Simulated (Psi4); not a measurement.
# SbClF2 (SMILES [F][Sb]([F])[Cl]): TPSS/def2-SVPD (core potential), part 2 of 2

Psi4 1.11. The steps go on from the part before.

### Step 3. The doublet cation at the same level

clf2sb.py reads:

```python
import psi4

psi4.set_memory('1600 MB')
psi4.set_num_threads(1)
psi4.core.set_output_file('run.log', False)

m = psi4.geometry("""
1 2
F     -0.767400    -0.413500     1.417300
Sb     0.373400     0.617600     0.314900
F      1.445500    -0.856000    -0.194100
Cl    -0.995900     0.591600    -1.558300
symmetry c1
""")

options = {'basis': 'def2-SVPD', 'reference': 'uks', 'puream': True, 'e_convergence': 1e-09, 'd_convergence': 1e-08, 'scf_type': 'pk', 'dft_radial_points': 99, 'dft_spherical_points': 590, 'maxiter': 200}
psi4.set_options(options)

E, wfn = psi4.gradient("TPSS", molecule=m, return_wfn=True)
print('gradient / Eh bohr^-1')
print(E.np.round(6))
print(f'energy = {wfn.energy():.10f} Eh')
```

On the command line:

```console
$ python clf2sb.py
```

run.log:

```text
gradient() will perform analytic gradient computation.

   => Loading Basis Set <=

    Name: DEF2-SVPD
    Role: ORBITAL
    Keyword: BASIS

    !!!  WARNING: ECP capability is in beta. Please check occupations closely.  !!!

         ---------------------------------------------------------
                                   SCF
                              UKS Reference
                        1 Threads,   1525 MiB Core
         ---------------------------------------------------------

  ==> Geometry <==

    Molecular point group: c1
    Full point group: C1

    Geometry (in Angstrom), charge = 1, multiplicity = 2:

       Center              X                  Y                   Z               Mass
    ------------   -----------------  -----------------  -----------------  -----------------
         F           -0.887082692065    -0.780960097521     1.382124301745    18.998403162730
         SB           0.253717307935     0.250139902479     0.279724301745   120.903812000000
         F            1.325817307935    -1.223460097521    -0.229275698255    18.998403162730
         CL          -1.115582692065     0.224139902479    -1.593475698255    34.968852682000

  Running in c1 symmetry.

  Rotational constants: A =      0.14564  B =      0.07971  C =      0.06971 [cm^-1]
  Rotational constants: A =   4366.29088  B =   2389.56061  C =   2089.77516 [MHz]
  Nuclear repulsion =  271.833201235911247

  Charge       = 1
  Multiplicity = 2
  Electrons    = 57
  Nalpha       = 29
  Nbeta        = 28

  ==> Algorithm <==

  SCF Algorithm Type is PK.
  DIIS enabled.
  MOM disabled.
  Fractional occupation disabled.
  Guess Type is SAD.
  Energy threshold   = 1.00e-09
  Density threshold  = 1.00e-08
  Integral threshold = 1.00e-12

  ==> Primary Basis <==

  Basis Set: DEF2-SVPD
    Blend: DEF2-SVPD
    Number of shells: 41
    Number of basis functions: 105
    Number of Cartesian functions: 114
    Spherical Harmonics?: true
    Max angular momentum: 2

  Core potential: DEF2-SVPD
    Number of shells: 4
    Number of ECP primitives: 18
    Number of ECP core electrons: 28
    Max angular momentum: 3

  ==> DFT Potential <==

   => LibXC <=

    Version 7.1.2

   => Composite Functional: TPSS <=

    TPSS Meta-GGA XC Functional

    Deriv               =              1
    GGA                 =           TRUE
    Meta                =           TRUE

    Exchange Hybrid     =          FALSE
    MP2 Hybrid          =          FALSE

   => Exchange Functionals <=

    1.0000   XC_MGGA_X_TPSS

   => Correlation Functionals <=

    1.0000   XC_MGGA_C_TPSS

   => LibXC Density Thresholds  <==

    XC_MGGA_C_TPSS:  1.00E-15
    XC_MGGA_X_TPSS:  1.00E-15

   => Molecular Quadrature <=

    Radial Scheme          =       TREUTLER
    Pruning Scheme         =           NONE
    Nuclear Scheme         =       TREUTLER

    Blocking Scheme        =         OCTREE
    BS radius alpha        =              1
    Pruning alpha          =              1
    Radial Points          =             99
    Spherical Points       =            590
    Total Points           =         223874
    Total Blocks           =           1707
    Max Points             =            256
    Max Functions          =            103
    Weights Tolerance      =       1.00E-15

  ==> Integral Setup <==

  Using in-core PK algorithm.
   Calculation information:
      Number of atoms:                   4
      Number of AO shells:              41
      Number of primitives:             76
      Number of atomic orbitals:       114
      Number of basis functions:       105

      Integral cutoff                 1.00e-12
      Number of threads:                 1

  Performing in-core PK
  Using 30974790 doubles for integral storage.
  We computed 339945 shell quartets total.
  Whereas there are 371091 unique shell quartets.

  ==> DiskJK: Disk-Based J/K Matrices <==

    J tasked:                  Yes
    K tasked:                   No
    wK tasked:                  No
    Memory [MiB]:              927
    Schwarz Cutoff:          1E-12

  Cached 14.3% of DFT collocation blocks in 0.202 [GiB].

  Minimum eigenvalue in the overlap matrix is 1.5996363029E-03.
  Reciprocal condition number of the overlap matrix is 2.5880019040E-04.
    Using symmetric orthogonalization.

  ==> Pre-Iterations <==

  SCF Guess: Superposition of Atomic Densities via on-the-fly atomic UHF (no occupation information).

   -------------------------
    Irrep   Nso     Nmo
   -------------------------
     A        105     105
   -------------------------
    Total     105     105
   -------------------------

  ==> Iterations <==

                        Total Energy        Delta E     RMS |[F,P]|

   @UKS iter SAD:  -898.46508914097626   -8.98465e+02   0.00000e+00
   @UKS iter   1:  -898.98782717172833   -5.22738e-01   8.77955e-03 DIIS/ADIIS
   @UKS iter   2:  -896.91262370012851    2.07520e+00   2.19633e-02 DIIS/ADIIS
   @UKS iter   3:  -899.15419203419890   -2.24157e+00   6.73109e-03 DIIS/ADIIS
   @UKS iter   4:  -899.41228838171799   -2.58096e-01   3.43282e-03 DIIS/ADIIS
   @UKS iter   5:  -899.43057498965834   -1.82866e-02   2.91540e-03 DIIS/ADIIS
   @UKS iter   6:  -899.47363354339063   -4.30586e-02   1.16089e-03 DIIS/ADIIS
   @UKS iter   7:  -899.47630519621475   -2.67165e-03   8.38304e-04 DIIS/ADIIS
   @UKS iter   8:  -899.48209723971115   -5.79204e-03   8.60069e-05 DIIS
   @UKS iter   9:  -899.48213903689566   -4.17972e-05   5.11031e-05 DIIS
   @UKS iter  10:  -899.48215664497354   -1.76081e-05   2.31335e-05 DIIS
   @UKS iter  11:  -899.48216090265771   -4.25768e-06   7.62323e-06 DIIS
   @UKS iter  12:  -899.48216138973100   -4.87073e-07   8.10310e-07 DIIS
   @UKS iter  13:  -899.48216139448152   -4.75052e-09   2.64305e-07 DIIS
   @UKS iter  14:  -899.48216139494116   -4.59636e-10   6.99435e-08 DIIS
   @UKS iter  15:  -899.48216139496947   -2.83080e-11   3.45544e-08 DIIS
   @UKS iter  16:  -899.48216139497742   -7.95808e-12   1.25066e-08 DIIS
   @UKS iter  17:  -899.48216139497936   -1.93268e-12   4.09674e-09 DIIS
  Energy and wave function converged.

  ==> Post-Iterations <==

   Electrons on quadrature grid:
      Nalpha   =   28.9999995939 ; deviation = -4.061e-07
      Nbeta    =   27.9999994989 ; deviation = -5.011e-07
      Ntotal   =   56.9999990927 ; deviation = -9.073e-07

   @Spin Contamination Metric:   3.887737883E-03
   @S^2 Expected:                7.500000000E-01
   @S^2 Observed:                7.538877379E-01
   @S   Expected:                5.000000000E-01
   @S   Observed:                5.000000000E-01

    Orbital Energies [Eh]
    ---------------------

    Alpha Occupied:

       1A   -101.272113     2A    -24.673034     3A    -24.673027
       4A     -9.540789     5A     -7.330697     6A     -7.318651
       7A     -7.315571     8A     -5.900111     9A     -4.160378
      10A     -4.158929    11A     -4.157150    12A     -1.586137
      13A     -1.583564    14A     -1.577708    15A     -1.576496
      16A     -1.574798    17A     -1.324914    18A     -1.300900
      19A     -1.045954    20A     -0.809265    21A     -0.670491
      22A     -0.663887    23A     -0.634035    24A     -0.606734
      25A     -0.604053    26A     -0.591438    27A     -0.568128
      28A     -0.562594    29A     -0.558336

    Alpha Virtual:

      30A     -0.332883    31A     -0.330380    32A     -0.287227
      33A     -0.156640    34A     -0.107838    35A     -0.092861
      36A     -0.092519    37A     -0.083034    38A     -0.081352
      39A     -0.080251    40A     -0.075967    41A     -0.070317
      42A     -0.016731    43A     -0.008393    44A     -0.007635
      45A      0.006795    46A      0.014432    47A      0.036732
      48A      0.052691    49A      0.065052    50A      0.077491
      51A      0.088493    52A      0.106797    53A      0.117854
      54A      0.144852    55A      0.199406    56A      0.201612
      57A      0.204133    58A      0.250847    59A      0.254777
      60A      0.266138    61A      0.283030    62A      0.295319
      63A      0.327839    64A      0.367208    65A      0.406395
      66A      0.421453    67A      0.422991    68A      0.457032
      69A      0.550968    70A      0.562613    71A      0.583205
      72A      0.598001    73A      0.623721    74A      0.631265
      75A      0.662142    76A      0.681327    77A      0.681467
      78A      0.721675    79A      0.753910    80A      0.841864
      81A      0.849838    82A      0.850393    83A      1.052285
      84A      1.117749    85A      1.144040    86A      1.207268
      87A      1.336877    88A      1.525777    89A      1.574134
      90A      1.591595    91A      1.650763    92A      3.016639
      93A      3.032490    94A      3.039118    95A      3.057277
      96A      3.058783    97A      3.063929    98A      3.074800
      99A      3.093735   100A      3.094306   101A      3.155665
     102A     18.526195   103A     18.953391   104A     19.166528
     105A     54.534142

    Beta Occupied:

       1A   -101.269258     2A    -24.668700     3A    -24.668693
       4A     -9.538379     5A     -7.323951     6A     -7.316025
       7A     -7.314054     8A     -5.899045     9A     -4.159362
      10A     -4.158271    11A     -4.155420    12A     -1.584139
      13A     -1.581349    14A     -1.575596    15A     -1.574266
      16A     -1.572307    17A     -1.316060    18A     -1.291787
      19A     -1.027891    20A     -0.796674    21A     -0.656300
      22A     -0.649627    23A     -0.625272    24A     -0.598267
      25A     -0.596992    26A     -0.588252    27A     -0.554536
      28A     -0.552085

    Beta Virtual:

      29A     -0.528476    30A     -0.317550    31A     -0.317311
      32A     -0.276676    33A     -0.152816    34A     -0.100365
      35A     -0.088799    36A     -0.087341    37A     -0.077675
      38A     -0.077210    39A     -0.074939    40A     -0.072036
      41A     -0.067126    42A     -0.012611    43A     -0.003625
      44A     -0.000270    45A      0.010709    46A      0.021813
      47A      0.038744    48A      0.056914    49A      0.073249
      50A      0.080695    51A      0.092975    52A      0.111631
      53A      0.123424    54A      0.148163    55A      0.203293
      56A      0.206000    57A      0.209293    58A      0.255034
      59A      0.263446    60A      0.271154    61A      0.286879
      62A      0.299264    63A      0.332351    64A      0.371824
      65A      0.410760    66A      0.428561    67A      0.430423
      68A      0.458482    69A      0.556462    70A      0.572477
      71A      0.586480    72A      0.604616    73A      0.630015
      74A      0.639058    75A      0.665861    76A      0.694677
      77A      0.700702    78A      0.740486    79A      0.757625
      80A      0.854489    81A      0.856282    82A      0.864779
      83A      1.062408    84A      1.122118    85A      1.148573
      86A      1.213131    87A      1.343605    88A      1.532695
      89A      1.580789    90A      1.601118    91A      1.657818
      92A      3.022499    93A      3.041298    94A      3.049051
      95A      3.065636    96A      3.066453    97A      3.074392
      98A      3.085900    99A      3.098535   100A      3.101161
     101A      3.161101   102A     18.530109   103A     18.954295
     104A     19.167754   105A     54.534838

    Final Occupation by Irrep:
              A
    DOCC [    28 ]
    SOCC [     1 ]
    NA   [    29 ]
    NB   [    28 ]

  @UKS Final Energy:  -899.48216139497936

   => Energetics <=

    Nuclear Repulsion Energy =            271.8332012359112468
    One-Electron Energy =               -1860.2528579664353856
    Two-Electron Energy =                 757.1078534494856740
    DFT Exchange-Correlation Energy =     -68.1703581139409351
    Empirical Dispersion Energy =           0.0000000000000000
    VV10 Nonlocal Energy =                  0.0000000000000000
    Total Energy =                       -899.4821613949793573

  UHF NO Occupations:
  HONO-2 :   27  A 1.9997183
  HONO-1 :   28  A 1.9987817
  HONO-0 :   29  A 1.0000000
  LUNO+0 :   30  A 0.0012183
  LUNO+1 :   31  A 0.0002817
  LUNO+2 :   32  A 0.0002047
  LUNO+3 :   33  A 0.0001743

Computation Completed

Properties will be evaluated at   0.000000,   0.000000,   0.000000 [a0]

Properties computed using the SCF density matrix

 Multipole Moments:

 ------------------------------------------------------------------------------------
     Multipole            Electronic (a.u.)      Nuclear  (a.u.)        Total (a.u.)
 ------------------------------------------------------------------------------------

 L = 1.  Multiply by 2.5417464519 to convert [e a0] to [Debye]
 Dipole X            :         17.4600790          -17.3491903            0.1108887
 Dipole Y            :         17.2764056          -16.0176695            1.2587362
 Dipole Z            :         19.2326584          -19.4259887           -0.1933302
 Magnitude           :                                                    1.2783151

 ------------------------------------------------------------------------------------

	total time  =         36 seconds =       0.60 minutes

         ------------------------------------------------------------
                                   SCF GRAD
         ------------------------------------------------------------

  ==> Geometry <==

    Molecular point group: c1
    Full point group: C1

    Geometry (in Angstrom), charge = 1, multiplicity = 2:

       Center              X                  Y                   Z               Mass
    ------------   -----------------  -----------------  -----------------  -----------------
         F           -0.887082692065    -0.780960097521     1.382124301745    18.998403162730
         SB           0.253717307935     0.250139902479     0.279724301745   120.903812000000
         F            1.325817307935    -1.223460097521    -0.229275698255    18.998403162730
         CL          -1.115582692065     0.224139902479    -1.593475698255    34.968852682000

  Nuclear repulsion =  271.833201235911247

  ==> Basis Set <==

  Basis Set: DEF2-SVPD
    Blend: DEF2-SVPD
    Number of shells: 41
    Number of basis functions: 105
    Number of Cartesian functions: 114
    Spherical Harmonics?: true
    Max angular momentum: 2

  Core potential: DEF2-SVPD
    Number of shells: 4
    Number of ECP primitives: 18
    Number of ECP core electrons: 28
    Max angular momentum: 3

  ==> DirectJKGrad: Integral-Direct SCF Gradients <==

    Gradient:                    1
    J tasked:                  Yes
    K tasked:                   No
    wK tasked:                  No
    Integrals threads:           1
    Schwarz Cutoff:          1E-12

  ==> DFT Potential <==

   => LibXC <=

    Version 7.1.2

   => Composite Functional: TPSS <=

    TPSS Meta-GGA XC Functional

    Deriv               =              1
    GGA                 =           TRUE
    Meta                =           TRUE

    Exchange Hybrid     =          FALSE
    MP2 Hybrid          =          FALSE

   => Exchange Functionals <=

    1.0000   XC_MGGA_X_TPSS

   => Correlation Functionals <=

    1.0000   XC_MGGA_C_TPSS

   => LibXC Density Thresholds  <==

    XC_MGGA_C_TPSS:  1.00E-15
    XC_MGGA_X_TPSS:  1.00E-15

   => Molecular Quadrature <=

    Radial Scheme          =       TREUTLER
    Pruning Scheme         =           NONE
    Nuclear Scheme         =       TREUTLER

    Blocking Scheme        =         OCTREE
    BS radius alpha        =              1
    Pruning alpha          =              1
    Radial Points          =             99
    Spherical Points       =            590
    Total Points           =         223874
    Total Blocks           =           1707
    Max Points             =            256
    Max Functions          =            103
    Weights Tolerance      =       1.00E-15

  -Total Gradient:
     Atom            X                  Y                   Z
    ------   -----------------  -----------------  -----------------
       1        0.006755481271     0.002431699407    -0.013883528211
       2       -0.001224107188    -0.001862083892    -0.001153384864
       3       -0.014098116969     0.006592621711     0.001305122152
       4        0.008650117880    -0.006837449855     0.013757137632

	total time  =          6 seconds =       0.10 minutes
```

The script printed:

```text
gradient / Eh bohr^-1
[[ 0.006755  0.002432 -0.013884]
 [-0.001224 -0.001862 -0.001153]
 [-0.014098  0.006593  0.001305]
 [ 0.00865  -0.006837  0.013757]]
energy = -899.4821613950 Eh
```

Run time: 43 s. Hardware: 1 thread of Intel Xeon 6975P-C (Granite Rapids), shared host; peak memory 0.66 GiB.

### Step 4. Summary of results

This closing draws on all 2 parts.

Level: TPSS/def2-SVPD (core potential).

```
                                          quantity          value
                      singlet SbClF2: total energy  -899.89584 Eh
                     singlet SbClF2: dipole moment         3.25 D
                       singlet SbClF2: HOMO energy       -8.14 eV
                       singlet SbClF2: LUMO energy       -2.60 eV
                     singlet SbClF2: HOMO–LUMO gap        5.54 eV
          singlet SbClF2: largest force on an atom     2.316 eV/Å
                      doublet cation: total energy  -899.48216 Eh
doublet cation: HOMO energy (highest over α and β)      -15.02 eV
 doublet cation: LUMO energy (lowest over α and β)      -14.38 eV
                              doublet cation: ⟨S²⟩          0.754
          doublet cation: largest force on an atom     0.907 eV/Å
vertical ionisation energy (to the doublet cation)      11.257 eV
```

Removing an electron at fixed nuclei costs 11.26 eV (1086 kJ/mol). The largest force (singlet SbClF2) is 2.32 eV/Å: the shape isn't a stationary point for this species at this level. −ε(HOMO) before ionisation, 8.14 eV, is 3.12 eV below this ionisation energy. Mulliken charges (singlet SbClF2) run from -0.59 on F1 to +1.65 on Sb2; in a basis this large or diffuse they mean little.
